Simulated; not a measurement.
# CH4Cu3+: geometry and frequencies at several levels

An exercise on one series of results from a longer session: the logs are not shown, and one member is left open.

Program: an electronic-structure code. Level of theory: the levels named in each step. These are calculated values, not measurements.

### The system as given

Bond lengths: C1–Cu3 2.342 Å, Cu2–Cu3 2.405 Å, Cu2–Cu4 2.311 Å, Cu3–Cu4 2.405 Å, C1–H5 1.089 Å, C1–H6 1.092 Å, C1–H7 1.092 Å, C1–H8 1.091 Å. Angles (14 of 15 angles, heavy atoms first): C1–Cu3–Cu2 150.7°, C1–Cu3–Cu4 151.9°, Cu2–Cu3–Cu4 57.4°, Cu3–Cu2–Cu4 61.3°, Cu2–Cu4–Cu3 61.3°, Cu3–C1–H5 178.3°, Cu3–C1–H6 73.6°, Cu3–C1–H7 73.8°, Cu3–C1–H8 75.8°, H5–C1–H6 105.5°, H5–C1–H7 105.5°, H5–C1–H8 105.8°, H6–C1–H7 113.1°, H6–C1–H8 112.9°.

Coordinates:

```xyz
8

C    -0.2369    3.4484    0.0229
Cu    0.8224   -0.9392    0.8729
Cu   -0.0762    1.1117   -0.0042
Cu   -0.6862   -1.0463   -0.8743
H    -0.2977    4.5352    0.0073
H    -0.7790    3.1124   -0.8637
H     0.8294    3.2159   -0.0122
H    -0.7119    3.1373    0.9548
```

The first run:

Contents of input.yaml:

```yaml
crystal:
  periodic: [false, false, false]
  atoms:
    - { symbol: C, position_ang: [-0.23689, 3.4484, 0.02294] }
    - { symbol: Cu, position_ang: [0.82244, -0.93922, 0.87285] }
    - { symbol: Cu, position_ang: [-0.07622, 1.11169, -0.00422] }
    - { symbol: Cu, position_ang: [-0.68623, -1.04632, -0.87434] }
    - { symbol: H, position_ang: [-0.29767, 4.53522, 0.00735] }
    - { symbol: H, position_ang: [-0.779, 3.11243, -0.86373] }
    - { symbol: H, position_ang: [0.82943, 3.21594, -0.01222] }
    - { symbol: H, position_ang: [-0.71191, 3.13728, 0.95483] }
total_charge: 1
basis:
  gaussian: { orbitals: def2-SVP }
hamiltonian:
  xc: pbe
  dispersion: d4
relax:
  f_tol: 0.03
  max_steps: 200
```

On the command line:

```sh
> dft run input.yaml --threads 4 --pin off --max-ram 10240MiB --backend cpu --events-out ev --progress --plain --runs-dir out
```

Among the steps run: A rough first relaxation, PBE-D4/def2-SVP; Relaxation, HF/STO-3G; Frequencies, HF/STO-3G; Relaxation, HF/def2-SVP; Frequencies, HF/def2-SVP; Relaxation, LDA/def2-SVP; Frequencies, LDA/def2-SVP; Relaxation, PBE-D4/def2-SVP; Frequencies, PBE-D4/def2-SVP.

One table of the session follows, with a row left open; its other results are not shown here.

It belongs to the step «Geometries side by side». 

| level | C1–Cu3 (Å) | Cu2–Cu3 (Å) | Cu2–Cu4 (Å) | highest frequency (cm⁻¹) |
| --- | --- | --- | --- | --- |
| HF/STO-3G | 2.6492 | 2.2118 | 2.1564 | 3783 |
| HF/def2-SVP | ? | ? | ? | ? |
| LDA/def2-SVP | 2.0801 | 2.2803 | 2.2218 | 3123 |
| PBE-D4/def2-SVP | 2.2187 | 2.3480 | 2.2896 | 3142 |

Estimate the missing values for HF/def2-SVP.

**Answer.** C1–Cu3 (Å): 2.6301; Cu2–Cu3 (Å): 2.5900; Cu2–Cu4 (Å): 2.5397; highest frequency (cm⁻¹): 3340. In the column «C1–Cu3 (Å)» it lies between PBE-D4/def2-SVP (2.2187) and HF/STO-3G (2.6492).

Caveats from the session: Warnings in the runs' records: vibrations at or below zero.

Time and hardware: 9 timed runs behind this (inputs of 8 atoms) took 1.9 s to 2.3 min of wall time each (median 41 s), on 4 threads of Intel Xeon 6975P-C (Granite Rapids) or Intel Xeon Platinum 8259CL (Skylake/Cascade Lake). Among them: PBE-D4/def2-SVP relaxation, 1.9 s; LDA/def2-SVP relaxation, 19 s; LDA/def2-SVP vibrational analysis, 43 s; PBE-D4/def2-SVP vibrational analysis, 54 s. The times give a sense of scale, and aren't a controlled comparison. The hosts were shared with other jobs. The program was a development build.
